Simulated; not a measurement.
What each level of theory costs: C12H8S, SMILES c1ccc2c(c1)sc1ccccc12, on Neoverse N1 cores, threads left to the program

The runs below are of the program on an Arm Neoverse N1 node (56 of its 64 cores, memory capped at 64 GiB); an Intel Xeon 6975P-C node (Granite Rapids, 96 cores, 192 hardware threads, 360 GiB); a node with eight NVIDIA H100 80GB cards and 96 AMD EPYC 7R13 cores; a node with four NVIDIA GB300 Max-Q cards and 144 Grace (Neoverse V2) cores; a node with four NVIDIA GB200 cards and 144 Grace (Neoverse V2) cores, one at a time and with no other job on the machine; times are wall-clock times from launch to exit. Times and memory are rounded to two significant figures, and ratios are formed from the unrounded values. A row is a single run, so small differences between rows aren't established. System services beside the runs took up to 4 cores (rounded up). Runs with a thread on every core shared the cores with them. Precision is the program's default, which works at lower precision where that pays. Card memory is the largest of readings taken every 0.4 s, so short peaks can be missed, and it isn't given for runs under about 3 s. It shows what a run took, which needn't be the least that it can run in: the program holds more work at once where threads and free memory allow. The program fits or factors the two-electron integrals of a Gaussian basis by default.

The first rung is HF.

Commands are shown without the flags for output files and display.

| Quantity | Value |
| --- | --- |
| atoms | 21 |
| electrons | 96 |
| basis | cc-pvtz |
| basis functions | 506 |

Input:

```yaml
crystal:
  periodic: [false, false, false]
  atoms:
    - { symbol: C, position_ang: [3.5200, -0.1500, 0.1100] }
    - { symbol: C, position_ang: [2.9900, 1.1200, -0.0700] }
    - { symbol: C, position_ang: [1.6100, 1.3100, -0.1300] }
    # ... 17 more atoms, left out here ...
    - { symbol: H, position_ang: [-1.3500, 2.2300, -0.3200] }
basis:
  gaussian: { orbitals: cc-pvtz }
hamiltonian: { xc: hf }
```

Command for every rung:

```bash
taskset -c 8-63 dft run input.yaml --backend cpu --max-ram 64GiB
```

Lines that stand in the other rungs' inputs in place of, or beside, those above:

```yaml
# PBE
hamiltonian: { xc: pbe }
# r2SCAN
hamiltonian: { xc: r2scan }
# PBE0
hamiltonian: { xc: pbe0 }
# wB97M-V
hamiltonian: { xc: { name: wB97M-V } }
# MP2
correlation: { method: mp2 }
# (no hamiltonian line)
# RPA on PBE0
hamiltonian: { xc: pbe0 }
correlation: { method: rpa }
```

```
      level  wall time  against HF  stage clocks  of them integrals and mean field  outside them  SCF iterations  threads  host memory (GiB)               from the log
        PBE      2.8 s        0.93         2.6 s                                          0.15 s              22       56                1.7                           
         HF      3.0 s         1.0         2.9 s                                          0.11 s              13       56                2.5                           
       PBE0      4.0 s         1.3         3.8 s                                          0.15 s              20       56                2.8                           
        MP2      8.6 s         2.9         8.5 s                             7.6 s        0.12 s              21       56                3.2  restricted state unstable
    wB97M-V      9.2 s         3.1         9.0 s                                          0.21 s              19       56                3.7                           
RPA on PBE0       10 s         3.5          10 s                             7.4 s        0.16 s              25       56                3.5
```

The stage clocks are the program's own, summed: integrals and mean field (with any wait for a card to open) and correlated steps. Outside them lie the rest of start-up, exit and work without a clock of its own.

SCF iterations count the mean-field evaluations that the program logged over all starts and steps, those after a first convergence included. Functionals ending in -V hold the non-local VV10 term, a sum over pairs of grid points whose cost follows the grid and not the basis. Correlated methods freeze the cores.

«restricted state unstable»: the stability test found that unrestricted orbitals would lower the mean field; the run kept the restricted one. A row without this remark may not have been tested. «workers unbound»: the program didn't bind its workers to cores in this run.

The correlated rungs form their own integrals and mean field, which can cost more than the first rung's, so the added time isn't the cost of correlation alone.

The same inputs on other machines (Xeon 6975P-C cores, threads left to the program: dft run input.yaml --backend cpu; 1 × H100: dft run input.yaml --backend cuda --devices 1; 1 × GB300: dft run input.yaml --backend cuda --devices 1; 1 × GB200: dft run input.yaml --backend cuda --devices 1). Wall time, with the stage clocks in brackets, then large parts of it, card memory and remarks from the log (those on the input that the first machine's log also gives are left out):

| level | Xeon 6975P-C cores | 1 × H100 | 1 × GB300 | 1 × GB200 |
| --- | --- | --- | --- | --- |
| HF | 1.7 s (1.6 s; workers unbound) | 2.4 s (1.2 s) | 3.2 s (2.4 s; 3.4 GiB) | 2.0 s (1.4 s) |
| MP2 | 4.3 s (4.2 s; mean field 4.0 s; restricted state unstable; workers unbound) | 3.0 s (1.9 s; mean field 1.9 s; 5.7 GiB; restricted state unstable) | 5.3 s (4.5 s; mean field 4.3 s; 6.4 GiB; restricted state unstable) | 3.0 s (2.4 s; mean field 2.3 s; 6.1 GiB; restricted state unstable) |
| PBE | 1.2 s (1.2 s; workers unbound) | 2.6 s (1.5 s) | 4.1 s (3.3 s; 4.3 GiB) | 2.9 s (2.2 s) |
| PBE0 | 1.9 s (1.8 s; workers unbound) | 2.5 s (1.4 s) | 4.6 s (3.8 s; 4.3 GiB) | 2.7 s (2.1 s) |
| RPA on PBE0 | 4.5 s (4.4 s; mean field 3.5 s; workers unbound) | 4.2 s (2.9 s; mean field 2.5 s; 7.8 GiB) |  | 4.0 s (3.3 s; mean field 3.1 s; 6.6 GiB) |
| r2SCAN | 1.8 s (1.7 s; workers unbound) | 2.9 s (1.8 s) | 6.7 s (6.1 s; 4.3 GiB) | 3.2 s (2.5 s; 6.7 GiB) |
| wB97M-V | 3.6 s (3.5 s; workers unbound) | 3.6 s (2.3 s; 8.0 GiB) | 10 s (9.8 s; 5.7 GiB) | 3.8 s (3.2 s; 8.4 GiB) |

On some of these machines the first rung is short, so ratios to it would be rough, and on cards its stage clocks hold the wait for the card to open.

Q: How long does r2SCAN take on Neoverse N1 cores, threads left to the program?

A: 4.9 s, 1.7 times the first rung, in 24 SCF iterations against 13; peak host memory 2.0 GiB.
